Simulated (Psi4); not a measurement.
# NaBr (SMILES [Na][Br]): HF/def2-TZVP (sweep point 3)

Aim: the energy change on altering one bond length of NaBr at HF/def2-TZVP (sweep point 3), from 2 runs. 

The calculation is run with Psi4 1.11.

## Step 1: The molecule

The species is NaBr (2 atoms), meant as a singlet with charge 0. As SMILES, `[Na][Br]`. Geometry: relaxed at PBE0-D4/def2-TZVP.

Bond lengths: Na1–Br2 2.507 Å.

## Step 2: A single-point energy at HF/def2-TZVP (sweep point 3)

File brna.dat:

```
memory 1600 mb

molecule system {
  0 1
  Na     1.067110    -0.379380     0.537360
  Br    -1.067110     0.379380    -0.537360
  symmetry c1
}

set {
  basis def2-TZVP
  puream true
  scf_type pk
}

energy("scf")
print_variables()
```

Launch:

```sh
$ psi4 brna.dat brna.out -n 1
```

brna.out:

```text
[...]
  Running in c1 symmetry.
[...]
  Nuclear repulsion =   81.261959260460401
[...]
  Multiplicity = 1
[...]
  Nalpha       = 23
  Nbeta        = 23
[...]
    Number of basis functions: 80
[...]
   @RHF iter   1: -2734.05561843027772   -1.84421e+00   1.60515e-02 DIIS/ADIIS
[...]
   @RHF iter   7: -2734.35310535524877   -1.12327e-07   6.09544e-07 DIIS
[...]
    Orbital Energies [Eh]
    ---------------------
    Doubly Occupied:
       1A   -489.905977     2A    -65.048949     3A    -58.403373
       4A    -58.403303     5A    -58.403303     6A    -40.508620
       7A     -9.722152     8A     -7.330576     9A     -7.329792
      10A     -7.329792    11A     -3.071408    12A     -3.071054
      13A     -3.071054    14A     -3.070241    15A     -3.070241
      16A     -2.830193    17A     -1.552961    18A     -1.552805
      19A     -1.552805    20A     -0.882653    21A     -0.348680
      22A     -0.330216    23A     -0.330216
[...]
  @RHF Final Energy: -2734.35310535524877
   => Energetics <=
    Nuclear Repulsion Energy =             81.2619592604604009
    One-Electron Energy =               -3976.9893431188907016
    Two-Electron Energy =                1161.3742785031815856
    Total Energy =                      -2734.3531053552487720
[...]
 Multipole Moments:
 ------------------------------------------------------------------------------------
     Multipole            Electronic (a.u.)      Nuclear  (a.u.)        Total (a.u.)
 ------------------------------------------------------------------------------------
 L = 1.  Multiply by 2.5417464519 to convert [e a0] to [Debye]
 Dipole X            :         -0.0000000            0.0000000           -0.0000000
 Dipole Y            :         -0.0000000            0.0000000           -0.0000000
 Dipole Z            :          0.7459663            2.9502806            3.6962469
 Magnitude           :                                                    3.6962469
[...]
```

It took 3.6 s on 1 thread of Intel Xeon at 2.70GHz, shared host; peak memory 0.3 GiB.

## Step 3: The distorted shape at the same level

File brna.in:

```
memory 1.6 GB

molecule {
  0 1
  Na     2.774477    -0.986385     1.397132
  Br    -1.067110     0.379380    -0.537360
  units angstrom
  symmetry c1
}

set basis def2-TZVP
set reference rhf
set puream true
set scf_type pk

result = energy('hf')
```

Launch:

```sh
$ psi4 -i brna.in -o brna.out -n 1
```

brna.out:

```text
[...]
  Running in c1 symmetry.
[...]
  Nuclear repulsion =   45.145635802234565
[...]
  Multiplicity = 1
[...]
  Nalpha       = 23
  Nbeta        = 23
[...]
    Number of basis functions: 80
[...]
   @RHF iter   1: -2733.96183135682850   -1.86505e+00   1.61524e-02 DIIS/ADIIS
[...]
   @RHF iter   9: -2734.27669338895339   -3.03662e-08   1.10704e-07 DIIS
[...]
    Orbital Energies [Eh]
    ---------------------
    Doubly Occupied:
       1A   -489.834966     2A    -64.977745     3A    -58.332284
       4A    -58.332020     5A    -58.332020     6A    -40.625510
       7A     -9.650798     8A     -7.259366     9A     -7.258235
      10A     -7.258235    11A     -3.000394    12A     -2.999908
      13A     -2.999908    14A     -2.998446    15A     -2.998446
      16A     -2.941769    17A     -1.665183    18A     -1.665183
      19A     -1.664390    20A     -0.803790    21A     -0.257321
      22A     -0.257321    23A     -0.257149
[...]
  @RHF Final Energy: -2734.27669338895339
   => Energetics <=
    Nuclear Repulsion Energy =             45.1456358022345654
    One-Electron Energy =               -3906.1038801871118267
    Two-Electron Energy =                1126.6815509959239989
    Total Energy =                      -2734.2766933889533902
[...]
 Multipole Moments:
 ------------------------------------------------------------------------------------
     Multipole            Electronic (a.u.)      Nuclear  (a.u.)        Total (a.u.)
 ------------------------------------------------------------------------------------
 L = 1.  Multiply by 2.5417464519 to convert [e a0] to [Debye]
 Dipole X            :          0.0000000            0.0000000            0.0000000
 Dipole Y            :         -0.0000000            0.0000000           -0.0000000
 Dipole Z            :          2.4222366            5.3104930            7.7327296
 Magnitude           :                                                    7.7327296
[...]
```

It took 3.3 s on 1 thread of Intel Xeon at 2.70GHz, shared host; peak memory 0.31 GiB.

## Step 4: Summary of results

Level: HF/def2-TZVP (sweep point 3).

| quantity | value |
| --- | --- |
| first shape: total energy | -2734.35311 Eh |
| first shape: dipole moment | 9.39 D |
| first shape: HOMO energy | -8.99 eV |
| first shape: LUMO energy | -0.49 eV |
| first shape: HOMO–LUMO gap | 8.50 eV |
| distorted shape: total energy | -2734.27669 Eh |
| distorted shape: dipole moment | 19.65 D |
| distorted shape: HOMO energy | -7.00 eV |
| distorted shape: LUMO energy | -1.86 eV |
| distorted shape: HOMO–LUMO gap | 5.13 eV |
| energy change with the Na1–Br2 bond stretched from 2.507 to 4.513 Å | 2.079 eV |

What this shows: With the Na1–Br2 bond stretched from 2.507 to 4.513 Å the energy rises by 2.08 eV (48 kcal/mol). The first shape isn't relaxed at this level, so the change isn't measured from a minimum.
